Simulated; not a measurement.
# BClFH5OSi2: single point in a Gaussian basis from a Python script

Aim: a single point in a Gaussian basis, for BClFH5OSi2, run from a script. SMILES: FB(Cl)[SiH2]O[SiH3].

Program: an electronic-structure code, driven from Python. Level of theory: MP2/cc-pVDZ. These are calculated values, not measurements.

### Step 1. The structure

Bond lengths: F1–B2 1.409 Å, B2–Cl3 1.814 Å, B2–Si4 1.981 Å, Si4–O5 1.750 Å, O5–Si6 1.745 Å, Si4–H7 1.428 Å, Si4–H8 1.474 Å, Si6–H9 1.505 Å, Si6–H10 1.467 Å, Si6–H11 1.468 Å. Angles (14 of 16 angles, heavy atoms first): F1–B2–Cl3 117.7°, F1–B2–Si4 123.9°, Cl3–B2–Si4 118.4°, B2–Si4–O5 107.4°, Si4–O5–Si6 105.4°, B2–Si4–H7 111.7°, B2–Si4–H8 107.4°, O5–Si4–H7 113.9°, O5–Si4–H8 106.5°, O5–Si6–H9 111.2°, O5–Si6–H10 110.8°, O5–Si6–H11 109.9°, H7–Si4–H8 109.7°, H9–Si6–H10 108.6°.

The script holds or builds the structure itself.

### Step 2. The code

Contents of energy_bclfh5osi2.py:

```python
from dataclasses import dataclass

import dft as az
from ase import Atoms


@dataclass(frozen=True)
class RunConfig:
    basis: str = 'cc-pVDZ'
    level: str = 'mp2'


opts = RunConfig()

atoms = Atoms(['F', 'B', 'Cl', 'Si', 'O', 'Si', 'H', 'H', 'H', 'H', 'H'], positions=[
    (-1.6541, -2.4662, -0.1183),
    (-0.3538, -1.9403, 0.0169),
    (0.7344, -2.6892, 1.2602),
    (0.3418, -0.4278, -1.0563),
    (-0.7333, 0.9298, -0.8037),
    (-0.1643, 1.7064, 0.6517),
    (1.7085, -0.1491, -0.7505),
    (0.2173, -0.8024, -2.4764),
    (-0.2298, 0.7703, 1.8281),
    (1.2216, 2.1589, 0.4921),
    (-1.023, 2.8525, 0.9766),
])
geometry = az.Crystal.molecule_from_ase(atoms)

base = (
    geometry.calculation()
    .basis(gaussian=opts.basis)
    .correlation(opts.level)
)
summary = base.session().plan(threads=1).execute().report

for key in ('converged', 'free_energy_ev', 'reference_energy_ev', 'n_frozen', 'n_occupied', 'n_virtual'):
    print(f'{key:22s} {summary[key]}')

parts = summary['correlation']
for name in ('random_phase', 'coupled_cluster', 'perturbative'):
    if name in parts:
        print(f'{name:16s} {parts[name]["energy"]["hartree"]:12.7f} Ha')
if 'second_order' in parts:
    pair = parts['second_order']
    print(f'MP2 same spin {pair["same_spin"]["hartree"]:.7f} Ha, opposite spin {pair["opposite_spin"]["hartree"]:.7f} Ha')
```

### Step 3. The input behind the calls

The package turns the script's settings into the engine's input:

```yaml
crystal:
  periodic: [false, false, false]
  atoms:
    - { symbol: F, position_ang: [-1.6541, -2.4662, -0.1183] }
    - { symbol: B, position_ang: [-0.3538, -1.9403, 0.0169] }
    - { symbol: Cl, position_ang: [0.7344, -2.6892, 1.2602] }
    - { symbol: Si, position_ang: [0.3418, -0.4278, -1.0563] }
    - { symbol: O, position_ang: [-0.7333, 0.9298, -0.8037] }
    - { symbol: Si, position_ang: [-0.1643, 1.7064, 0.6517] }
    - { symbol: H, position_ang: [1.7085, -0.1491, -0.7505] }
    - { symbol: H, position_ang: [0.2173, -0.8024, -2.4764] }
    - { symbol: H, position_ang: [-0.2298, 0.7703, 1.8281] }
    - { symbol: H, position_ang: [1.2216, 2.1589, 0.4921] }
    - { symbol: H, position_ang: [-1.023, 2.8525, 0.9766] }
basis:
  gaussian:
    orbitals: cc-pVDZ
correlation:
  method: mp2
```

### Step 4. Launch

On the command line:

```bash
$ python energy_bclfh5osi2.py
```

Output:

```text
converged              True
free_energy_ev         -33747.430651819064
reference_energy_ev    -33725.89244083858
n_frozen               18
n_occupied             [18, 18]
n_virtual              [85, 85]
MP2 same spin -0.1934142 Ha, opposite spin -0.5981005 Ha
```

Wall time 4.7 s (1 thread of Arm Neoverse V1, shared host); peak memory 0.33 GiB.

Lines on the test bed's own set-up are left out of the output.

### Step 5. The run's own record

The report of the run holds:

```
                              item         value
                 SCF cycles in all            15
orbitals (without the frozen core)           103
                 total energy (eV)  -33747.43065
```

### Step 6. What came out

| quantity | value |
| --- | --- |
| total energy | -33747.4307 eV |

What this shows: The run converged in 15 cycles with 103 orbitals. The geometry is a force-field or estimated start, not a minimum of this method, and the basis set is short of its limit.
